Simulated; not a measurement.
# AsSe3: a trial structure relaxed

Aim: relax AsSe3 from this start, anti-Na3As type (P6_3/mmc, No. 194), and see where it ends.


Method: DFT PBE, scalar-relativistic, plane waves, PAW.

## Step 1: Starting point

Symmetry: P6_3/mmc, No. 194, hexagonal system. The conventional cell has a = 5.333 Å, b = 5.333 Å, c = 9.317 Å, α = 90.00°, β = 90.00°, γ = 120.00°. As (site symmetry -6m2) is surrounded by 11 Se at 3.08 to 3.45 Å. Se (site symmetry -6m2) is surrounded by 3 As at 3.08 Å and 6 Se at 3.45 Å. Se (site symmetry 3m) is surrounded by 4 As at 3.11 to 3.45 Å and 7 Se at 3.11 to 3.45 Å.

As a file:

```
CELL_PARAMETERS angstrom
5.33333 0.00000 0.00000
-2.66666 4.61880 0.00000
0.00000 0.00000 9.31746
ATOMIC_POSITIONS crystal
As 0.33333 0.66667 0.25000
As 0.66667 0.33333 0.75000
Se 0.00000 0.00000 0.25000
Se 0.00000 0.00000 0.75000
Se 0.33333 0.66667 0.58330
Se 0.66667 0.33333 0.08330
Se 0.33333 0.66667 0.91670
Se 0.66667 0.33333 0.41670
```

## Step 2: A first look at the start

input.yaml reads:

```yaml
crystal:
  lattice:
    - [5.3333280283, 0.0, 0.0]
    - [-2.6666640142, 4.6187975593, 0.0]
    - [0.0, 0.0, 9.3174557567]
  atoms:
    - { symbol: As, position: [0.3333333333, 0.6666666667, 0.25] }
    - { symbol: As, position: [0.6666666667, 0.3333333333, 0.75] }
    - { symbol: Se, position: [0.0, 0.0, 0.25] }
    - { symbol: Se, position: [0.0, 0.0, 0.75] }
    - { symbol: Se, position: [0.3333333333, 0.6666666667, 0.5833] }
    - { symbol: Se, position: [0.6666666667, 0.3333333333, 0.0833] }
    - { symbol: Se, position: [0.3333333333, 0.6666666667, 0.9167] }
    - { symbol: Se, position: [0.6666666667, 0.3333333333, 0.4167] }
basis:
  ecutwfc: 420
kpoints:
  mp_grid: { grid: [6, 6, 2] }
hamiltonian:
  xc: pbe
scf:
  occupations: { method: gaussian, width: 0.1 }
  lower_state_search: "off"
output:
  forces: true
  stress: true
  eigenvalues: true
```

The run is started by

```console
dft run input.yaml --threads 1 --pin off --max-ram 2560MiB --backend cpu --events-out ev --progress --plain --runs-dir out
```

Standard output (excerpt; [...] marks lines left out):

```text
Warning: RAYON_NUM_THREADS=1 ignored (pool sized by the plan → 1); use --threads N
[...]
Pseudopotentials: kind: paw
Pseudopotential: As, paw, valence charge 15, recommended cutoff 420 eV (normal), As.paw
Pseudopotential: Se, paw, valence charge 16, recommended cutoff 420 eV (normal), Se.paw
Functional definition: PBE
[...]
Crystal: 8 atoms, lattice volume = 229.522 Å³
Basis set: ecut = 420 eV, 4465 PW (Γ), exchange–correlation on 72×72×128 points (8 copies of the dense FFT grid, shifted against one another)
Bands: 76, of which v1, the nominal top of the filled ones, is band 63 counted from 1 (62 counted from 0)
Symmetry: 24 space group operations
Space group: P63/mmc (ITA 194), of the structure as read, at distance tolerance 6.1e-5 Å
[...]
Entropy (-TS):   -0.042579 eV (-5.322 meV/atom)
Fermi energy:    5.951885 eV
[...]
--- Forces (eV/Å), atoms counted from 1 ---
  atom   1  As    -0.00000000     0.00000000     0.00000000
  atom   2  As     0.00000000    -0.00000000     0.00000000
  atom   3  Se     0.00000000     0.00000000     0.00000000
  atom   4  Se    -0.00000000    -0.00000000     0.00000000
  atom   5  Se    -0.00000000    -0.00000000    -0.27013964
  atom   6  Se     0.00000000     0.00000000    -0.27013964
  atom   7  Se    -0.00000000    -0.00000000     0.27013964
  atom   8  Se     0.00000000     0.00000000     0.27013964
[...]
--- Stress (GPa, compression-positive) ---
      -10.297948       0.000000       0.000000
        0.000000     -10.297948       0.000000
        0.000000       0.000000      -9.802812
  P = ⅓ Tr σ = -10.1329 GPa (-101.329 kbar)
--- Band table (eV; the first three rows and the last of 14) ---
[...]
```

Wall time 16 s (1 thread of AMD EPYC 7R43 (Zen 3), shared host); peak memory 0.6 GiB.

The probe gives pressure -10.1 GPa, largest force 0.27 eV/Å, gap on this mesh none (metal). With stress or forces this large, a rough relaxation on a coarse mesh goes ahead of the careful one.

(Part 1 of 3 ends here.)
